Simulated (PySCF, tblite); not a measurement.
# C₁₀H₁₀Fe: changes of charge, part 2 of 2

tblite 0.8.0 and PySCF 2.14.0. Atoms count from 0. The steps go on from the part before.

## 10. Single point (C10H10Fe+ (doublet)): TPSS-D3(BJ)/ma-def2-SVP in dimethylsulfoxide

Geometry: PBE0-D3(BJ)/def2-SVP.

Job settings and geometry (Å):

```
{"job": {"kind": "sp", "xc": "TPSS", "basis": "ma-def2-SVP", "d3": "d3bj", "grid": 3, "solvent": "dimethylsulfoxide"}, "charge": 1, "multiplicity": 2}
Fe    -0.002085     0.003936    -0.000460
C      1.202683    -0.000421     1.761993
C      0.377742     1.153263     1.717496
C     -0.980490     0.724463     1.655781
C     -0.987033    -0.704961     1.658772
C      0.366789    -1.146090     1.722546
C      1.204666     0.002106    -1.761241
C      0.374618     1.152274    -1.719956
C     -0.981820     0.717790    -1.658545
C     -0.982312    -0.711674    -1.658558
C      0.373589    -1.147170    -1.720175
H      2.292828    -0.005696     1.774695
H      0.725042     2.186384     1.709415
H     -1.856501     1.371453     1.621180
H     -1.868898    -1.344053     1.625808
H      0.704226    -2.182512     1.717501
H      2.294825     0.001558    -1.772900
H      0.717398     2.186924    -1.713183
H     -1.860585     1.361140    -1.625961
H     -1.861540    -1.354379    -1.625515
H      0.715525    -2.182106    -1.712662
```

The log of the run:

```text
final grid: 260168 points
cycle   1  E = -1650.4323436724  dE =  7.584e-04  |g| = 6.318e-02  |ddm| = 1.556e+00
cycle   2  E = -1650.3493224050  dE =  8.302e-02  |g| = 5.210e-01  |ddm| = 9.743e-01
cycle   3  E = -1650.4336088122  dE = -8.429e-02  |g| = 1.776e-02  |ddm| = 8.040e-01
cycle   4  E = -1650.4337546588  dE = -1.458e-04  |g| = 1.013e-03  |ddm| = 6.269e-02
cycle   5  E = -1650.4337549478  dE = -2.890e-07  |g| = 7.061e-04  |ddm| = 4.974e-03
cycle   6  E = -1650.4337551937  dE = -2.459e-07  |g| = 2.100e-04  |ddm| = 3.480e-03
cycle   7  E = -1650.4337552141  dE = -2.042e-08  |g| = 6.290e-05  |ddm| = 7.323e-04
cycle   8  E = -1650.4337552158  dE = -1.696e-09  |g| = 8.862e-06  |ddm| = 1.943e-04
converged SCF energy = -1650.4337552158
```

Wall time 98 s (1 thread of Intel Xeon 6975P-C, shared host); peak memory 1.3 GiB.

## 11. Single point (C10H10Fe): TPSS-D3(BJ)/ma-def2-SVP in tetrahydrofuran

Geometry: PBE0-D3(BJ)/def2-SVP.

Job settings and geometry (Å):

```
{"job": {"kind": "sp", "xc": "TPSS", "basis": "ma-def2-SVP", "d3": "d3bj", "grid": 3, "solvent": "tetrahydrofuran"}, "charge": 0, "multiplicity": 1}
Fe     0.000321     0.001711     0.000374
C      1.211434    -0.000304     1.638148
C      0.376095     1.155187     1.635854
C     -0.980919     0.717968     1.634323
C     -0.984428    -0.707779     1.635260
C      0.370408    -1.151654     1.637345
C      1.212814     0.001082    -1.637397
C      0.374985     1.154611    -1.636754
C     -0.980939     0.714428    -1.636074
C     -0.981281    -0.711200    -1.635850
C      0.374426    -1.152037    -1.636375
H      2.300191    -0.003008     1.619510
H      0.715138     2.189793     1.615236
H     -1.860150     1.359983     1.611914
H     -1.866789    -1.345515     1.613711
H      0.704361    -2.187940     1.618152
H      2.301558     0.000811    -1.617774
H      0.711723     2.189982    -1.616711
H     -1.861608     1.354517    -1.614996
H     -1.862252    -1.350867    -1.614579
H      0.710647    -2.187569    -1.616088
```

The log of the run:

```text
final grid: 260168 points
cycle   1  E = -1650.6077465373  dE = -2.196e-04  |g| = 2.270e-02  |ddm| = 1.356e+00
cycle   2  E = -1650.6065382629  dE =  1.208e-03  |g| = 9.388e-02  |ddm| = 3.291e-01
cycle   3  E = -1650.6072948664  dE = -7.566e-04  |g| = 6.218e-02  |ddm| = 3.636e-01
cycle   4  E = -1650.6078802359  dE = -5.854e-04  |g| = 1.898e-03  |ddm| = 1.802e-01
cycle   5  E = -1650.6078809575  dE = -7.216e-07  |g| = 8.170e-04  |ddm| = 9.931e-03
cycle   6  E = -1650.6078810749  dE = -1.174e-07  |g| = 1.820e-04  |ddm| = 4.373e-03
cycle   7  E = -1650.6078810790  dE = -4.093e-09  |g| = 7.894e-05  |ddm| = 6.894e-04
converged SCF energy = -1650.6078810790
```

Run time: 52 s. Hardware: 1 thread of Intel Xeon 6975P-C, shared host; peak memory 1.4 GiB.

## 12. Single point (C10H10Fe+ (doublet)): TPSS-D3(BJ)/ma-def2-SVP in tetrahydrofuran

Geometry: PBE0-D3(BJ)/def2-SVP.

Job settings and geometry (Å):

```
{"job": {"kind": "sp", "xc": "TPSS", "basis": "ma-def2-SVP", "d3": "d3bj", "grid": 3, "solvent": "tetrahydrofuran"}, "charge": 1, "multiplicity": 2}
Fe    -0.002085     0.003936    -0.000460
C      1.202683    -0.000421     1.761993
C      0.377742     1.153263     1.717496
C     -0.980490     0.724463     1.655781
C     -0.987033    -0.704961     1.658772
C      0.366789    -1.146090     1.722546
C      1.204666     0.002106    -1.761241
C      0.374618     1.152274    -1.719956
C     -0.981820     0.717790    -1.658545
C     -0.982312    -0.711674    -1.658558
C      0.373589    -1.147170    -1.720175
H      2.292828    -0.005696     1.774695
H      0.725042     2.186384     1.709415
H     -1.856501     1.371453     1.621180
H     -1.868898    -1.344053     1.625808
H      0.704226    -2.182512     1.717501
H      2.294825     0.001558    -1.772900
H      0.717398     2.186924    -1.713183
H     -1.860585     1.361140    -1.625961
H     -1.861540    -1.354379    -1.625515
H      0.715525    -2.182106    -1.712662
```

The log of the run:

```text
final grid: 260168 points
cycle   1  E = -1650.4238304958  dE =  5.717e-04  |g| = 5.307e-02  |ddm| = 1.302e+00
cycle   2  E = -1650.3651694745  dE =  5.866e-02  |g| = 4.378e-01  |ddm| = 8.177e-01
cycle   3  E = -1650.4247237158  dE = -5.955e-02  |g| = 1.488e-02  |ddm| = 6.948e-01
cycle   4  E = -1650.4248293225  dE = -1.056e-04  |g| = 8.194e-04  |ddm| = 5.492e-02
cycle   5  E = -1650.4248294559  dE = -1.334e-07  |g| = 6.568e-04  |ddm| = 4.301e-03
cycle   6  E = -1650.4248296720  dE = -2.161e-07  |g| = 1.767e-04  |ddm| = 2.752e-03
cycle   7  E = -1650.4248296862  dE = -1.417e-08  |g| = 5.413e-05  |ddm| = 6.236e-04
cycle   8  E = -1650.4248296874  dE = -1.219e-09  |g| = 6.163e-06  |ddm| = 1.786e-04
converged SCF energy = -1650.4248296874
```

It took 98 s on 1 thread of Intel Xeon 6975P-C, shared host; peak memory 1.3 GiB.

## 13. Single point (C₁₀H₁₀Fe): TPSS-D3(BJ)/ma-def2-SVP in water

Geometry: PBE0-D3(BJ)/def2-SVP.

Job settings and geometry (Å):

```
{"job": {"kind": "sp", "xc": "TPSS", "basis": "ma-def2-SVP", "d3": "d3bj", "grid": 3, "solvent": "water"}, "charge": 0, "multiplicity": 1}
Fe     0.000321     0.001711     0.000374
C      1.211434    -0.000304     1.638148
C      0.376095     1.155187     1.635854
C     -0.980919     0.717968     1.634323
C     -0.984428    -0.707779     1.635260
C      0.370408    -1.151654     1.637345
C      1.212814     0.001082    -1.637397
C      0.374985     1.154611    -1.636754
C     -0.980939     0.714428    -1.636074
C     -0.981281    -0.711200    -1.635850
C      0.374426    -1.152037    -1.636375
H      2.300191    -0.003008     1.619510
H      0.715138     2.189793     1.615236
H     -1.860150     1.359983     1.611914
H     -1.866789    -1.345515     1.613711
H      0.704361    -2.187940     1.618152
H      2.301558     0.000811    -1.617774
H      0.711723     2.189982    -1.616711
H     -1.861608     1.354517    -1.614996
H     -1.862252    -1.350867    -1.614579
H      0.710647    -2.187569    -1.616088
```

The log of the run:

```text
final grid: 260168 points
cycle   1  E = -1650.6088390511  dE = -3.685e-04  |g| = 2.668e-02  |ddm| = 1.687e+00
cycle   2  E = -1650.6075574728  dE =  1.282e-03  |g| = 9.712e-02  |ddm| = 3.871e-01
cycle   3  E = -1650.6080450968  dE = -4.876e-04  |g| = 8.117e-02  |ddm| = 4.140e-01
cycle   4  E = -1650.6090269529  dE = -9.819e-04  |g| = 2.326e-03  |ddm| = 2.221e-01
cycle   5  E = -1650.6090280131  dE = -1.060e-06  |g| = 9.722e-04  |ddm| = 1.154e-02
cycle   6  E = -1650.6090281780  dE = -1.648e-07  |g| = 2.402e-04  |ddm| = 6.037e-03
cycle   7  E = -1650.6090281856  dE = -7.645e-09  |g| = 8.141e-05  |ddm| = 8.762e-04
converged SCF energy = -1650.6090281856
```

It took 56 s on 1 thread of Intel Xeon 6975P-C, shared host; peak memory 1.4 GiB.

## 14. Single point (C₁₀H₁₀Fe+ (doublet)): TPSS-D3(BJ)/ma-def2-SVP in water

Geometry: PBE0-D3(BJ)/def2-SVP.

Job settings and geometry (Å):

```
{"job": {"kind": "sp", "xc": "TPSS", "basis": "ma-def2-SVP", "d3": "d3bj", "grid": 3, "solvent": "water"}, "charge": 1, "multiplicity": 2}
Fe    -0.002085     0.003936    -0.000460
C      1.202683    -0.000421     1.761993
C      0.377742     1.153263     1.717496
C     -0.980490     0.724463     1.655781
C     -0.987033    -0.704961     1.658772
C      0.366789    -1.146090     1.722546
C      1.204666     0.002106    -1.761241
C      0.374618     1.152274    -1.719956
C     -0.981820     0.717790    -1.658545
C     -0.982312    -0.711674    -1.658558
C      0.373589    -1.147170    -1.720175
H      2.292828    -0.005696     1.774695
H      0.725042     2.186384     1.709415
H     -1.856501     1.371453     1.621180
H     -1.868898    -1.344053     1.625808
H      0.704226    -2.182512     1.717501
H      2.294825     0.001558    -1.772900
H      0.717398     2.186924    -1.713183
H     -1.860585     1.361140    -1.625961
H     -1.861540    -1.354379    -1.625515
H      0.715525    -2.182106    -1.712662
```

The log of the run:

```text
final grid: 260168 points
cycle   1  E = -1650.4329877333  dE =  7.730e-04  |g| = 6.399e-02  |ddm| = 1.577e+00
cycle   2  E = -1650.3478463457  dE =  8.514e-02  |g| = 5.276e-01  |ddm| = 9.871e-01
cycle   3  E = -1650.4342853340  dE = -8.644e-02  |g| = 1.799e-02  |ddm| = 8.124e-01
cycle   4  E = -1650.4344345769  dE = -1.492e-04  |g| = 1.034e-03  |ddm| = 6.329e-02
cycle   5  E = -1650.4344348861  dE = -3.092e-07  |g| = 7.099e-04  |ddm| = 5.043e-03
cycle   6  E = -1650.4344351345  dE = -2.484e-07  |g| = 2.116e-04  |ddm| = 3.555e-03
cycle   7  E = -1650.4344351552  dE = -2.072e-08  |g| = 6.354e-05  |ddm| = 7.371e-04
cycle   8  E = -1650.4344351570  dE = -1.737e-09  |g| = 9.189e-06  |ddm| = 1.958e-04
converged SCF energy = -1650.4344351570
```

Run time: 96 s. Hardware: 1 thread of Intel Xeon 6975P-C, shared host; peak memory 1.3 GiB.

## 15. Changes of charge: TPSS-D3(BJ)/ma-def2-SVP

This step combines the energies above: geometries from PBE0-D3(BJ)/def2-SVP, zero-point and thermal terms from GFN2-xTB.

Job settings and geometry (Å):

```
{"job": {"kind": "rx", "dirs": [1], "deep": 6, "no_vertical": 1, "level": {"xc": "TPSS", "basis": "ma-def2-SVP", "d3": "d3bj", "grid": 3, "solvents": ["dimethylsulfoxide", "tetrahydrofuran", "water"]}}, "charge": 0, "multiplicity": 1}
Fe     0.000321     0.001711     0.000374
C      1.211434    -0.000304     1.638148
C      0.376095     1.155187     1.635854
C     -0.980919     0.717968     1.634323
C     -0.984428    -0.707779     1.635260
C      0.370408    -1.151654     1.637345
C      1.212814     0.001082    -1.637397
C      0.374985     1.154611    -1.636754
C     -0.980939     0.714428    -1.636074
C     -0.981281    -0.711200    -1.635850
C      0.374426    -1.152037    -1.636375
H      2.300191    -0.003008     1.619510
H      0.715138     2.189793     1.615236
H     -1.860150     1.359983     1.611914
H     -1.866789    -1.345515     1.613711
H      0.704361    -2.187940     1.618152
H      2.301558     0.000811    -1.617774
H      0.711723     2.189982    -1.616711
H     -1.861608     1.354517    -1.614996
H     -1.862252    -1.350867    -1.614579
H      0.710647    -2.187569    -1.616088
```

Output (the driver's rows laid out field by field):

```text
ionisation and electron attachment, TPSS-D3(BJ)/ma-def2-SVP // PBE0-D3(BJ)/def2-SVP

row 1
  change                  oxidation
  charge                  1
  multiplicity            2
  formula                 C10H10Fe
  kept                    yes
  pieces                  1
  point_group             C2v
  adiabatic_electronic_ev 6.6857
  adiabatic_ev            6.6682
  free_energy_ev          6.5865
  s2                      0.769
  bonds_moved             0 1 2.037 2.135; 0 6 2.038 2.135; 0 5 2.036 2.104; 0 10 2.037 2.103
  spin_on                 0 Fe 1.128
  charge_moved            0 Fe 0.239
  vertical_back_ev        6.5158
  relaxation_parent_ev    0.1699
  solution                solvent dimethylsulfoxide, absolute_potential_v 4.6678, solvation_parent_kj -14.1, solvation_ion_kj -199.22; solvent tetrahydrofuran, absolute_potential_v 4.8819, solvation_parent_kj -11.32, solvation_ion_kj -175.79; solvent water, absolute_potential_v 4.6517, solvation_parent_kj -14.33, solvation_ion_kj -201.01
```

It took 40 min on 1 thread of Intel Xeon 6975P-C, shared host; peak memory 1.3 GiB.

## 16. What came out

This closing draws on all 2 parts.

| quantity | value |
| --- | --- |
| strongest single infrared mode (GFN2-xTB) | 3119 cm⁻¹, 133 km/mol |
| zero-point energy (GFN2-xTB) | 100.5 kcal/mol |

What this shows: No mode is imaginary among the 57: a minimum at this level. Unscaled tight-binding wavenumbers are off by several per cent, some by more. Its intensities can rank the bands wrongly.
